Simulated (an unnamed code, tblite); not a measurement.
## A script for TlF (GFN1-xTB)

These are simulated results from tblite 0.8.0, not measurements. The cell was built from a prototype and was relaxed with r2SCAN in plane waves (unnamed code). Not every such cell is a known phase. All runs are without spin polarisation.

The symmetry is P6_3/mmc (No. 194, hexagonal); conventional cell a = 4.615 Å, c = 5.582 Å, 25.74 Å³ an atom. Tl has 5 F at 2.66–2.79 Å; F has 5 Tl at 2.66–2.79 Å.

tblite solves periodic systems at the zone centre alone, so the script builds a cluster of 3×3×2 conventional cells (72 atoms), which folds in a coarse mesh of k points.

run.py reads:

```python
import json
from ase import Atoms
from ase.build import make_supercell
from ase.units import Bohr, GPa, Hartree
from tblite.interface import Calculator

atoms = Atoms(['Tl', 'Tl', 'F', 'F'],
              cell=[[4.61462497, 0.0, 0.0], [-2.30731248, 3.99638245, 0.0], [0.0, 0.0, 5.58218839]],
              scaled_positions=[[0.333333333, 0.666666667, 0.25], [0.666666667, 0.333333333, 0.75], [0.666666667, 0.333333333, 0.25], [0.333333333, 0.666666667, 0.75]],
              pbc=True)
cluster = make_supercell(atoms, [[3, 0, 0], [0, 3, 0], [0, 0, 2]])
calc = Calculator('GFN1-xTB', cluster.numbers, cluster.positions / Bohr, lattice=cluster.cell[:] / Bohr, periodic=cluster.pbc)
calc.set('temperature', 0.02 / Hartree)
calc.set('max-iter', 150)
res = calc.singlepoint()
levels = res.get('orbital-energies') * Hartree
nv = round(res.get('orbital-occupations').sum() / 2)
cells = len(cluster) // len(atoms)
out = {'energy_per_cell': res.get('energy') * Hartree / cells, 'homo': levels[nv - 1], 'lumo': levels[nv],
       'stress': (-res.get('virial') * Hartree / cluster.get_volume() / GPa).tolist(), 'charges': res.get('charges')[:len(atoms)].tolist(), 'electrons': 2 * nv / cells}
json.dump(out, open('results.json', 'w'))
for key, value in out.items():
    print(key, value)
```

Command: `python run.py`.

The log:

```
------------------------------------------------------------
  cycle        total energy    energy error   density error
------------------------------------------------------------
      1     -221.1001124719  -2.2086289E+02   5.8904906E-01
      2     -188.0883126760   3.3011800E+01   8.9553583E-01
      3     -226.9465226111  -3.8858210E+01   3.4435645E-01
      4     -231.0915048987  -4.1449823E+00   5.8137563E-02
      5     -230.8679189741   2.2358592E-01   9.1936991E-02
      6     -231.0834335134  -2.1551454E-01   4.2953384E-02
      7     -231.1676313648  -8.4197851E-02   4.4923156E-03
      8     -231.1684130830  -7.8171817E-04   5.1667163E-04
      9     -231.1684244674  -1.1384452E-05   5.3144803E-05
     10     -231.1684245079  -4.0466460E-08   2.4294974E-06
------------------------------------------------------------

energy_per_cell -349.46740199608894
homo -14.546528247749977
lumo -12.37001156763292
stress [[-0.8433001602468324, -0.0007146396678484293, 9.040452641896836e-06], [-0.0007146396678484085, -0.8441253594769782, -5.219507786721124e-06], [9.040452641869847e-06, -5.219507786733361e-06, -3.123708707153358]]
charges [0.35717929225264655, 0.357114222155135, -0.35714909592969035, -0.3571298639172731]
electrons 20.0
```

The cycle table is in hartree for the whole cluster, and the lines after it are in eV (the energy for one cell). The printed stress is in GPa and positive in compression, and the pressure is its mean diagonal.

GFN1-xTB gives a gap of 2.18 eV. On the same cell, plane-wave PBE (unnamed code, 6×6×6 k points and the special points) gives a gap of 2.92 eV and r2SCAN a gap of 3.20 eV; on shared hosts these took about 4.7 and 14 core-seconds on the 4-atom cell. Spin-orbit coupling, left out in all these runs, can cut or reorder the gap by tenths of an eV, up to about 1 eV with Pb or Bi. xTB was fitted to molecules, so gaps, charges and pressures of solids can be far off, and the gap also depends on the size of the cluster.

The same script was run on cells scaled at fixed shape and fractional coordinates:

```csv
volume (Å³/atom),energy (meV/atom),"pressure (GPa, positive in compression)",gap (eV)
22.65,20.6,4.85,1.85
24.19,-5.8,0.84,2.04
25.74,0.0,-1.60,2.18
27.28,19.0,-3.48,2.27
28.82,64.6,-5.32,2.34
```

The pressure crosses zero near 24.7 Å³/atom, but the curve is too rough for a fit.

xTB was fitted mostly to molecules, and a small cluster samples few k points, so gaps, pressures and kinks along a curve can be far from a solid's.

Spin-orbit coupling is left out; in compounds of Pb, Bi, Tl or Hg it can lower a gap by up to about 1 eV, split its edges or invert the bands.
